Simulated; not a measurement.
# SO4: one candidate structure, part 2 of 4

Aim: relax SO4 from this start, ThBr4 type (I4_1/amd, No. 141), and see where it ends.

DFT PBE, scalar-relativistic, plane waves, PAW. Earlier steps stand in the parts before.

**3. Rough relaxation on the coarse mesh**

Input file input.yaml:

```yaml
crystal:
  lattice:
    - [-3.6819586181, 3.6819586181, 3.2828839409]
    - [3.6819586181, -3.6819586181, 3.2828839409]
    - [3.6819586181, 3.6819586181, -3.2828839409]
  atoms:
    - { symbol: S, position: [0.0, 0.0, 0.0], spin: -0.4 }
    - { symbol: S, position: [0.75, 0.25, 0.5], spin: -0.4 }
    - { symbol: O, position: [0.232, 0.921, 0.311], spin: 1.18 }
    - { symbol: O, position: [0.671, 0.86, 0.189], spin: 1.18 }
    - { symbol: O, position: [0.61, 0.921, 0.689], spin: 1.18 }
    - { symbol: O, position: [0.671, 0.482, 0.811], spin: 1.18 }
    - { symbol: O, position: [0.518, 0.329, 0.189], spin: 1.18 }
    - { symbol: O, position: [0.079, 0.768, 0.689], spin: 1.18 }
    - { symbol: O, position: [0.14, 0.329, 0.811], spin: 1.18 }
    - { symbol: O, position: [0.079, 0.39, 0.311], spin: 1.18 }
basis:
  ecutwfc: 420
kpoints:
  mp_grid: { grid: [4, 4, 4] }
hamiltonian:
  xc: pbe
scf:
  occupations: { method: gaussian, width: 0.1 }
  lower_state_search: "off"
output:
  forces: true
  stress: true
  eigenvalues: true
  populations: true
magnetization:
  spin_polarized: true
relax:
  adjacent_minimum: "off"
  f_tol: 0.04
  max_steps: 70
  cell: { stress_tol: 0.4 }
```

Started as:

```console
dft run input.yaml --threads 1 --pin off --max-ram 2560MiB --backend cpu --events-out ev --progress --plain --runs-dir out
```

The log of the run:

```text
Warning: RAYON_NUM_THREADS=1 ignored (pool sized by the plan → 1); use --threads N
Engine: dft, x86_64-unknown-linux-gnu
Pseudopotentials: kind: paw
Pseudopotential: S, paw, valence charge 6, recommended cutoff 420 eV (normal), S.paw
Pseudopotential: O, paw, valence charge 6, recommended cutoff 420 eV (normal), O.paw
Functional definition: PBE
  parameter kappa = 0.804
  parameter beta = 0.06672455060314922
  exchange = pbe_x(kappa = kappa, mu = beta*pi^2/3)
  correlation = pbe_c(beta = beta)
Crystal: 10 atoms, lattice volume = 178.022 Å³
Basis set: ecut = 420 eV, 3523 PW (Γ), exchange–correlation on 90×90×90 points (8 copies of the dense FFT grid, shifted against one another)
Bands: 46, of which v1, the nominal top of the filled ones, is band 30 counted from 1 (29 counted from 0)
Symmetry: 16 space group operations
Space group: I41/amd (ITA 141), of the structure as read, at distance tolerance 5.6e-5 Å
Magnetic group: BNS 141.551 (UNI 1211), of the structure as read, at distance tolerance 5.6e-5 Å
k-points: 13 of 64
Non-local potential: S, projectors of the file, l = 0: 2, l = 1: 2, l = 2: 2
Non-local potential: O, projectors of the file, l = 0: 2, l = 1: 2, l = 2: 1
PAW form: soft (Blöchl's): semilocal exchange-correlation on the pseudo side does not see the compensation charge
PAW one-centre angular grid: S, 110 points (default); XC on 64 Gauss nodes
PAW one-centre angular grid: O, 110 points (default); XC on 64 Gauss nodes
Initial density: superposition of atomic densities (chi_scale 0.1, normalization cell, long waves kept (reshape's long-wave potential 0.13 eV rms))
Starting moments: Σ|m| = 10.24 μB on 10 of 10 sites
Initial wavefunctions: pseudopotential atomic-orbital guess
Functional: x = pbe(κ = 0.804, μ = 0.2195149727645171), c = pbe(β = 0.06672455060314922)
SCF iter   1: F=—  HF=-6305.903340 eV  |F-HF|=—  |Δ(HF+E_count)|=         —  Δρ=2.92e-2 (↑2.92e-2 ↓2.18e-2)  dr2=8.36e0  dr2_m=1.29e-1  M=8.000 μB ∫|m|=9.777 μB  β_m=1.00  ethr=3.10e-3  ⟨swp⟩=8.1  Hψ=4936  notcnv=0  defer=26
preconditioner: auto → Kerker (q_TF=auto, 2.276 Å⁻¹)  [metal: Δε(μ)=0.010 eV  Ē_g=11.524 eV  σ=0.100 eV  W_gap=0.05  n_scr=42 (ndim 8)  ℏωp=21.6 eV  f_vac=0.114  D(μ)=14.71/eV (n_scr^D=176)]
spin=Collinear: Kerker preconditioning applied to the charge; magnetization (m = ρ↑ − ρ↓) channel mixes plain (no charge-response kernel on spin).
SCF iter   2: F=—  HF=-6304.860460 eV  |F-HF|=—  |Δ(HF+E_count)|=    1.04e0  Δρ=1.60e-2 (↑1.60e-2 ↓1.12e-2)  dr2=1.45e0  dr2_m=7.92e-2  M=8.000 μB ∫|m|=10.091 μB  β_m=1.00  ethr=3.10e-3  ⟨swp⟩=2.5  Hψ=1886  notcnv=0  defer=156
SCF iter   3: F=—  HF=-6304.695026 eV  |F-HF|=—  |Δ(HF+E_count)|=   1.65e-1  Δρ=9.56e-3 (↑7.82e-3 ↓9.56e-3)  dr2=2.14e-1  dr2_m=5.74e-2  M=8.037 μB ∫|m|=10.306 μB  β_m=1.00  ethr=2.41e-3  ⟨swp⟩=2.0  Hψ=1192  notcnv=0  defer=156
SCF iter   4: F=—  HF=-6304.741098 eV  |F-HF|=—  |Δ(HF+E_count)|=   4.61e-2  Δρ=9.27e-3 (↑2.20e-3 ↓9.27e-3)  dr2=6.20e-2  dr2_m=3.81e-2  M=8.059 μB ∫|m|=10.413 μB  β_m=1.00  ethr=3.56e-4  ⟨swp⟩=2.4  Hψ=2089  notcnv=0  defer=156
SCF iter   5: F=—  HF=-6304.814912 eV  |F-HF|=—  |Δ(HF+E_count)|=   7.38e-2  Δρ=3.91e-3 (↑3.45e-3 ↓3.91e-3)  dr2=6.45e-2  dr2_m=1.36e-2  M=8.120 μB ∫|m|=10.438 μB  β_m=0.30  ethr=1.03e-4  ⟨swp⟩=2.2  Hψ=1931  notcnv=0  defer=156
Mixer restart at iter 5: flushing history
spin-set hold released at iteration 5 (site moments contracting): the magnetisation degrees of freedom join the quasi-Newton model from the next iteration; the mixer history was flushed
SCF iter   6: F=—  HF=-6304.860848 eV  |F-HF|=—  |Δ(HF+E_count)|=   4.59e-2  Δρ=4.21e-3 (↑2.12e-3 ↓4.21e-3)  dr2=1.14e-2  dr2_m=1.43e-2  M=8.078 μB ∫|m|=10.411 μB  β_m=0.56  ethr=1.03e-4  ⟨swp⟩=1.0  Hψ=1138  notcnv=0  defer=156
SCF iter   7: F=—  HF=-6304.921533 eV  |F-HF|=—  |Δ(HF+E_count)|=   6.07e-2  Δρ=4.59e-3 (↑1.55e-3 ↓4.59e-3)  dr2=1.76e-2  dr2_m=1.29e-2  M=8.087 μB ∫|m|=10.378 μB  β_m=0.78  ethr=1.90e-5  ⟨swp⟩=2.5  Hψ=1922  notcnv=0  defer=156
SCF iter   8: F=—  HF=-6304.945414 eV  |F-HF|=—  |Δ(HF+E_count)|=   2.39e-2  Δρ=2.78e-3 (↑5.81e-4 ↓2.78e-3)  dr2=6.05e-3  dr2_m=4.03e-3  M=8.056 μB ∫|m|=10.285 μB  β_m=0.89  ethr=1.90e-5  ⟨swp⟩=2.0  Hψ=1961  notcnv=0  defer=156
SCF iter   9: F=—  HF=-6304.948939 eV  |F-HF|=—  |Δ(HF+E_count)|=   3.52e-3  Δρ=7.81e-4 (↑4.05e-4 ↓7.81e-4)  dr2=9.28e-4  dr2_m=4.35e-4  M=8.048 μB ∫|m|=10.201 μB  β_m=0.94  ethr=1.01e-5  ⟨swp⟩=2.1  Hψ=1994  notcnv=0  defer=156
SCF iter  10: F=—  HF=-6304.949557 eV  |F-HF|=—  |Δ(HF+E_count)|=   6.18e-4  Δρ=2.17e-4 (↑8.11e-5 ↓2.17e-4)  dr2=1.14e-4  dr2_m=1.93e-5  M=8.042 μB ∫|m|=10.157 μB  β_m=0.97  ethr=1.55e-6  ⟨swp⟩=2.5  Hψ=1990  notcnv=0  defer=156
SCF iter  11: F=—  HF=-6304.949639 eV  |F-HF|=—  |Δ(HF+E_count)|=   8.19e-5  Δρ=8.75e-5 (↑4.01e-5 ↓8.75e-5)  dr2=8.45e-6  dr2_m=5.49e-6  M=8.042 μB ∫|m|=10.148 μB  β_m=0.99  ethr=1.90e-7  ⟨swp⟩=2.2  Hψ=1808  notcnv=0  defer=156
SCF iter  12: F=—  HF=-6304.949768 eV  |F-HF|=—  |Δ(HF+E_count)|=   1.29e-4  Δρ=2.52e-5 (↑1.98e-5 ↓2.52e-5)  dr2=6.85e-7  dr2_m=6.53e-7  M=8.041 μB ∫|m|=10.151 μB  β_m=0.99  ethr=1.41e-8  ⟨swp⟩=2.0  Hψ=1847  notcnv=0  defer=156
SCF iter  13: F=—  HF=-6304.949769 eV  |F-HF|=—  |Δ(HF+E_count)|=   8.33e-7  Δρ=8.44e-6 (↑4.02e-6 ↓8.44e-6)  dr2=1.23e-7  dr2_m=4.61e-8  M=8.041 μB ∫|m|=10.153 μB  β_m=1.00  ethr=1.14e-9  ⟨swp⟩=2.0  Hψ=1831  notcnv=0  defer=156
SCF iter  14: F=-6304.949769 eV  HF=-6304.949769 eV  |F-HF|=2.20e-8  |Δ(HF+E_count)|=   1.38e-7  Δρ=2.48e-6 (↑1.36e-6 ↓2.48e-6)  dr2=2.28e-8  dr2_m=3.51e-9  M=8.041 μB ∫|m|=10.153 μB  ethr=1.67e-10  ⟨swp⟩=11.1  Hψ=4779  notcnv=0
SCF 1 converged in 14 iterations: F = -6304.949769 eV  dr2 = 2.28e-8
relax step   1: F+E_penalty+E_count = -6304.94976887 eV  Δ(F+E_penalty+E_count) = +0.000e0 eV  max|allowed force component| = 1.150e0 eV/Å  Δτ_max = 0.0000 Å  P = -16.903 GPa  Ω = 178.022 Å³  (14 SCF iters, dr2 threshold 1.00e-7 eV, accepted)
[... from here on, the SCF cycles and remarks between the steps are left out ...]
relax step   2: F+E_penalty+E_count = -6308.80560718 eV  Δ(F+E_penalty+E_count) = -3.856e0 eV  max|allowed force component| = 1.284e0 eV/Å  Δτ_max = 0.0941 Å  P = -17.336 GPa  Ω = 153.337 Å³  energy of the carried Pulay correction = +9.440e-2 eV  (9 SCF iters, dr2 threshold 1.00e-6 eV, accepted)
relax step   3: F+E_penalty+E_count = -6312.61824796 eV  Δ(F+E_penalty+E_count) = -3.813e0 eV  max|allowed force component| = 1.509e0 eV/Å  Δτ_max = 0.1288 Å  P = -13.645 GPa  Ω = 133.063 Å³  energy of the carried Pulay correction = +1.832e-1 eV  (9 SCF iters, dr2 threshold 1.00e-6 eV, accepted)
relax step   4: F+E_penalty+E_count = -6316.59151784 eV  Δ(F+E_penalty+E_count) = -3.973e0 eV  max|allowed force component| = 2.488e0 eV/Å  Δτ_max = 0.1518 Å  P = -7.304 GPa  Ω = 118.095 Å³  energy of the carried Pulay correction = +2.566e-1 eV  (10 SCF iters, dr2 threshold 1.00e-6 eV, accepted)
relax step   5: F+E_penalty+E_count = -6320.15317246 eV  Δ(F+E_penalty+E_count) = -3.562e0 eV  max|allowed force component| = 4.077e0 eV/Å  Δτ_max = 0.1799 Å  P = +33.014 GPa  Ω = 107.307 Å³  energy of the carried Pulay correction = +3.142e-1 eV  (12 SCF iters, dr2 threshold 1.00e-6 eV, accepted)
relax step   6: F+E_penalty+E_count = -6323.75086832 eV  Δ(F+E_penalty+E_count) = -3.598e0 eV  max|allowed force component| = 2.346e0 eV/Å  Δτ_max = 0.0892 Å  P = +15.829 GPa  Ω = 115.716 Å³  energy of the carried Pulay correction = +2.689e-1 eV  (8 SCF iters, dr2 threshold 1.00e-6 eV, accepted)
relax step   7: F+E_penalty+E_count = -6326.47377549 eV  Δ(F+E_penalty+E_count) = -2.723e0 eV  max|allowed force component| = 1.488e0 eV/Å  Δτ_max = 0.1648 Å  P = +11.621 GPa  Ω = 123.435 Å³  energy of the carried Pulay correction = +2.296e-1 eV  (8 SCF iters, dr2 threshold 1.00e-6 eV, accepted)
relax step   8: F+E_penalty+E_count = -6327.65566951 eV  Δ(F+E_penalty+E_count) = -1.182e0 eV  max|allowed force component| = 2.362e0 eV/Å  Δτ_max = 0.1949 Å  P = -7.776 GPa  Ω = 138.287 Å³  energy of the carried Pulay correction = +1.592e-1 eV  (8 SCF iters, dr2 threshold 1.00e-6 eV, accepted)
relax step   9: F+E_penalty+E_count = -6328.72632118 eV  Δ(F+E_penalty+E_count) = -1.071e0 eV  max|allowed force component| = 5.584e-1 eV/Å  Δτ_max = 0.1946 Å  P = +5.479 GPa  Ω = 148.558 Å³  energy of the carried Pulay correction = +1.143e-1 eV  (8 SCF iters, dr2 threshold 1.00e-6 eV, accepted)
relax step  10: F+E_penalty+E_count = -6328.90770823 eV  Δ(F+E_penalty+E_count) = -1.814e-1 eV  max|allowed force component| = 9.749e-2 eV/Å  Δτ_max = 0.1123 Å  P = +0.446 GPa  Ω = 168.473 Å³  energy of the carried Pulay correction = +3.492e-2 eV  (9 SCF iters, dr2 threshold 1.00e-6 eV, accepted)
relax step  11: F+E_penalty+E_count = -6328.96798332 eV  Δ(F+E_penalty+E_count) = -6.028e-2 eV  max|allowed force component| = 7.540e-1 eV/Å  Δτ_max = 0.0776 Å  P = +3.283 GPa  Ω = 182.305 Å³  energy of the carried Pulay correction = -1.506e-2 eV  (9 SCF iters, dr2 threshold 1.00e-6 eV, accepted)
relax step  12: F+E_penalty+E_count = -6329.07277965 eV  Δ(F+E_penalty+E_count) = -1.048e-1 eV  max|allowed force component| = 3.470e-1 eV/Å  Δτ_max = 0.0344 Å  P = +1.444 GPa  Ω = 185.043 Å³  energy of the carried Pulay correction = -2.450e-2 eV  (8 SCF iters, dr2 threshold 1.00e-6 eV, accepted)
relax step  13: F+E_penalty+E_count = -6329.12524107 eV  Δ(F+E_penalty+E_count) = -5.246e-2 eV  max|allowed force component| = 1.174e-1 eV/Å  Δτ_max = 0.0080 Å  P = -0.485 GPa  Ω = 187.456 Å³  energy of the carried Pulay correction = -3.271e-2 eV  (8 SCF iters, dr2 threshold 1.00e-6 eV, accepted)
relax step  14: F+E_penalty+E_count = -6329.12327155 eV  Δ(F+E_penalty+E_count) = +1.970e-3 eV  max|allowed force component| = 5.273e-2 eV/Å  Δτ_max = 0.0144 Å  P = +0.093 GPa  Ω = 188.403 Å³  energy of the carried Pulay correction = -3.590e-2 eV  (7 SCF iters, dr2 threshold 8.61e-7 eV, accepted)
relax step  15: F+E_penalty+E_count = -6329.12810352 eV  Δ(F+E_penalty+E_count) = -4.832e-3 eV  max|allowed force component| = 2.047e-2 eV/Å  Δτ_max = 0.0091 Å  P = +0.034 GPa  Ω = 187.132 Å³  energy of the carried Pulay correction = -3.161e-2 eV  (7 SCF iters, dr2 threshold 1.74e-7 eV, accepted)
relax step  16: F+E_penalty+E_count = -6329.17268296 eV  Δ(F+E_penalty+E_count) = -4.458e-2 eV  max|allowed force component| = 2.373e-2 eV/Å  Δτ_max = 0.0000 Å  P = +0.408 GPa  Ω = 187.132 Å³  stress off target by 4.66e-1 GPa  SCF on the basis re-selected at this cell (its energy is not comparable with the rows above)  (6 SCF iters)
relax step  17: F+E_penalty+E_count = -6329.16030931 eV  Δ(F+E_penalty+E_count) = +1.237e-2 eV  max|allowed force component| = 2.551e-2 eV/Å  Δτ_max = 0.0228 Å  P = +0.186 GPa  Ω = 194.327 Å³  energy of the carried Pulay correction = -2.597e-2 eV  (7 SCF iters, dr2 threshold 5.43e-7 eV, accepted)
relax step  18: F+E_penalty+E_count = -6329.19060854 eV  Δ(F+E_penalty+E_count) = -3.030e-2 eV  max|allowed force component| = 2.766e-2 eV/Å  Δτ_max = 0.0000 Å  P = +0.304 GPa  Ω = 194.327 Å³  stress off target by 3.34e-1 GPa  SCF on the basis re-selected at this cell (its energy is not comparable with the rows above)  (5 SCF iters)
basis re-selected at this cell: Δ(F+E_penalty+E_count) = -3.030e-2 eV, ΔP = +0.118 GPa vs the last step (what re-selecting the basis moved, of the pressure what is left beyond the Pulay correction that the steps carried, after the strain that the cell walked since its last selection, with what the two solves' SCF thresholds leave and, on support functions, any second-order correction that the steps lacked; it is no measure of the basis error at this ecutwfc). This SCF's stress stands 3.34e-1 GPa from its target on what of the cell is left free (relax.cell.stress_tol is 4.00e-1 GPa) and its largest allowed force component is 2.77e-2 eV/Å (relax.f_tol is 4.00e-2 eV/Å): within both
SCF converged after 5 iterations
Magnetization: 4.0000 μB (32.0000 up, 28.0000 down)
Absolute magnetization: 4.3705 μB (∫|ρ↑−ρ↓|, with the PAW one-centre terms)
Spin contamination: 0.0161 ħ² per cell (⟨S²⟩ above its minimum at these occupations)
Per-site moments (μB) at R_I (Å): [(-0.026630569494575353, 0.6129581871806488), (-0.026630569494575325, 0.6129581871806488), (0.36659175733392646, 0.612958187180649), (0.36659175733392696, 0.6129581871806491), (0.3665917573339267, 0.612958187180649), (0.36659175733392674, 0.612958187180649), (0.36659175733392657, 0.6129581871806491), (0.3665917573339268, 0.612958187180649), (0.36659175733392657, 0.6129581871806488), (0.3665917573339266, 0.6129581871806488)]
Free energy (F): -6329.190609 eV
Harris-Foulkes:  -6329.190609 eV  (|F-HF|=1.31e-8)
Internal energy: -6329.123140 eV  (E = F + TS)
E sigma→0 (E₀):  -6329.156874 eV
Entropy (-TS):   -0.067469 eV (-6.747 meV/atom)
Fermi energy:    -2.008194 eV
--- Per-component energies (eV) ---
  E_band       = -593.501500
  E_kinetic    = 1621.403694
  E_local      = -5369.530189  (includes V_loc(G=0)·N_el)
  E_nonlocal   = 438.024457
  E_hartree    = 1964.684024
  E_xc         = -777.256297
  E_vxc        = -918.478744  (∫ρ·V_xc dr)
  E_paw        = -2463.272908  (= ΣΔE_a)
  E_vpaw       = -294.306472  (= ΣTr[D̂ρ^β])
  E_aug_tail   = 0.018783  (compensation charges beyond the density's cutoff)
  E_ewald      = -1743.194703
  E_smearing   = -0.067469  (= −TS)
  E_closure    = 0.000000  (closes the sum)
  Σ components = -6329.190609   (vs F -6329.190609, Δ=0.00e0)
--- Forces (eV/Å), atoms counted from 1 ---
  atom   1  S      0.00000000    -0.00000000     0.00000000
  atom   2  S     -0.00000000    -0.00000000    -0.00000000
  atom   3  O     -0.00000000     0.00571540    -0.02766282
  atom   4  O     -0.00571540     0.00000000    -0.02766282
  atom   5  O     -0.00000000    -0.00571540    -0.02766282
  atom   6  O      0.00571540     0.00000000    -0.02766282
  atom   7  O      0.00000000    -0.00571540     0.02766282
  atom   8  O     -0.00571540    -0.00000000     0.02766282
  atom   9  O      0.00000000     0.00571540     0.02766282
  atom  10  O      0.00571540    -0.00000000     0.02766282
  max |Σ_I F_I| component: 1.04e-17 eV/Å
--- Stress (GPa, compression-positive) ---
        0.334348       0.000000      -0.000000
        0.000000       0.334348       0.000000
       -0.000000      -0.000000       0.244341
  P = ⅓ Tr σ = 0.3043 GPa (3.043 kbar)
--- Band table (eV; the first three rows and the last of 26) ---
  k-point 0 ↑: bands = ["-25.3093", "-25.2222", "-21.2775", "-21.2775", "-21.2488", "-21.2488", "-21.0760", "-21.0052", "-10.3767", "-10.1105", "-7.9287", "-7.8953", "-7.8953", "-7.7599", "-7.7599", "-7.5644", "-5.7450", "-5.1719", "-5.1279", "-4.9572", "-4.9572", "-4.8091", "-4.7176", "-4.3758", "-4.3758", "-4.3120", "-3.2117", "-3.1119", "-3.1119", "-3.0290", "-2.8487", "-2.8487", "4.6209", "6.9639", "6.9639", "7.0102", "7.1215", "7.2521", "7.8506", "7.8506", "8.5511", "9.4800", "9.7679", "10.4363", "10.4363", "10.5714"]
[... 3 lines left out ...]
--- Relaxed structure (16 steps of the walk, 16 accepted, 2 SCFs on fresh bases) ---
  F+E_penalty+E_count = -6329.19060854 eV   max|allowed force component| = 2.766e-2 eV/Å   (the final SCF, on the basis selected at the relaxed cell)
  cell:  # Å, volume = 194.3272 Å³
    - [-3.862179019304868, 3.862179019304868, 3.2569331777252057]
    - [3.862179019304868, -3.862179019304868, 3.2569331777252057]
    - [3.862179019304868, 3.862179019304868, -3.2569331777252057]
  atoms:
    - { symbol: S, position: [1.889123068815739e-18, 1.2177464430397118e-18, 1.6372166839099675e-18] }
    - { symbol: S, position: [0.75, 0.24999999999999997, 0.49999999999999994] }
    - { symbol: O, position: [0.033057600776719875, 0.8731616843454517, 0.15989591643126805] }
    - { symbol: O, position: [0.6231616843454518, 0.9632657679141836, 0.3401040835687319] }
    - { symbol: O, position: [0.7132657679141836, 0.8731616843454517, 0.8401040835687319] }
    - { symbol: O, position: [0.6231616843454517, 0.28305760077671976, 0.659895916431268] }
    - { symbol: O, position: [0.7169423992232802, 0.37683831565454834, 0.3401040835687319] }
    - { symbol: O, position: [0.12683831565454814, 0.9669423992232801, 0.8401040835687318] }
    - { symbol: O, position: [0.03673423208581622, 0.3768383156545482, 0.659895916431268] }
    - { symbol: O, position: [0.1268383156545482, 0.2867342320858162, 0.15989591643126802] }
--- Löwdin populations: 10 sites ---
  site symbol       q [e]    m [muB]
     0      S      3.4504    -0.0859
     1      S      3.4504    -0.0859
     2      O      6.4836     0.5284
     3      O      6.4836     0.5284
     4      O      6.4836     0.5284
     5      O      6.4836     0.5284
     6      O      6.4836     0.5284
     7      O      6.4836     0.5284
     8      O      6.4836     0.5284
     9      O      6.4836     0.5284
  spilling = 0.020501 (of n_electrons = 60.000000)
```

It took 2.2 min on 1 thread of Intel Xeon 6975P-C (Granite Rapids), shared host; peak memory 0.6 GiB.

Relaxation path:

```csv
step,E - E(step 1) (eV/cell),largest force component (eV/Å),pressure (GPa),volume (Å³)
1,0.0000,1.1497,-16.90,178.02
2,-3.8558,1.2845,-17.34,153.34
3,-7.6685,1.5095,-13.64,133.06
4,-11.6417,2.4876,-7.30,118.10
5,-15.2034,4.0765,33.01,107.31
6,-18.8011,2.3459,15.83,115.72
7,-21.5240,1.4881,11.62,123.44
8,-22.7059,2.3624,-7.78,138.29
9,-23.7766,0.5584,5.48,148.56
10,-23.9579,0.0975,0.45,168.47
11,-24.0182,0.7540,3.28,182.31
12,-24.1230,0.3470,1.44,185.04
13,-24.1755,0.1174,-0.48,187.46
14,-24.1735,0.0527,0.09,188.40
15,-24.1783,0.0205,0.03,187.13
16,-24.2229,0.0237,0.41,187.13
17,-24.2105,0.0255,0.19,194.33
18,-24.2408,0.0277,0.30,194.33
```

Step 1 is the start. Steps 16, 18 each repeat the geometry before them on a plane-wave basis chosen anew, so the energy can jump there without any move. The walk judges its steps with a correction for the finite basis (Pulay term) that this column leaves out, so accepted steps can climb here and lower ones be refused.

Lengths and angles in the start's conventional setting:

|  | before | after | change |
| --- | --- | --- | --- |
| a (Å) | 7.364 | 7.724 | +4.9 % |
| b (Å) | 7.364 | 7.724 | +4.9 % |
| c (Å) | 6.566 | 6.514 | -0.8 % |
| volume (Å³/atom) | 17.80 | 19.43 | +9.2 % |
| shortest distance (Å) | 2.348 | 1.486 | -36.7 % |
| space group (0.01 Å) | I4_1/amd | I4_1/amd | same |

The end holds layers, chains or molecules that no bond joins, and this functional has no dispersion term, so the space between them comes out too large.

Forces and stress were held to the start's 16 operations: a distortion of lower symmetry was not tested.

Site by site:

| atom | moment in the atom's sphere (μB) | Löwdin electrons |
| --- | --- | --- |
| S1 | -0.03 | 3.45 |
| S2 | -0.03 | 3.45 |
| O3 | 0.37 | 6.48 |
| O4 | 0.37 | 6.48 |
| O5 | 0.37 | 6.48 |
| O6 | 0.37 | 6.48 |
| O7 | 0.37 | 6.48 |
| O8 | 0.37 | 6.48 |
| O9 | 0.37 | 6.48 |
| O10 | 0.37 | 6.48 |

The Löwdin counts miss 1.23 of the 60 electrons, which the atomic orbitals do not span, so they are no charges.

[end of part 2 of 4]
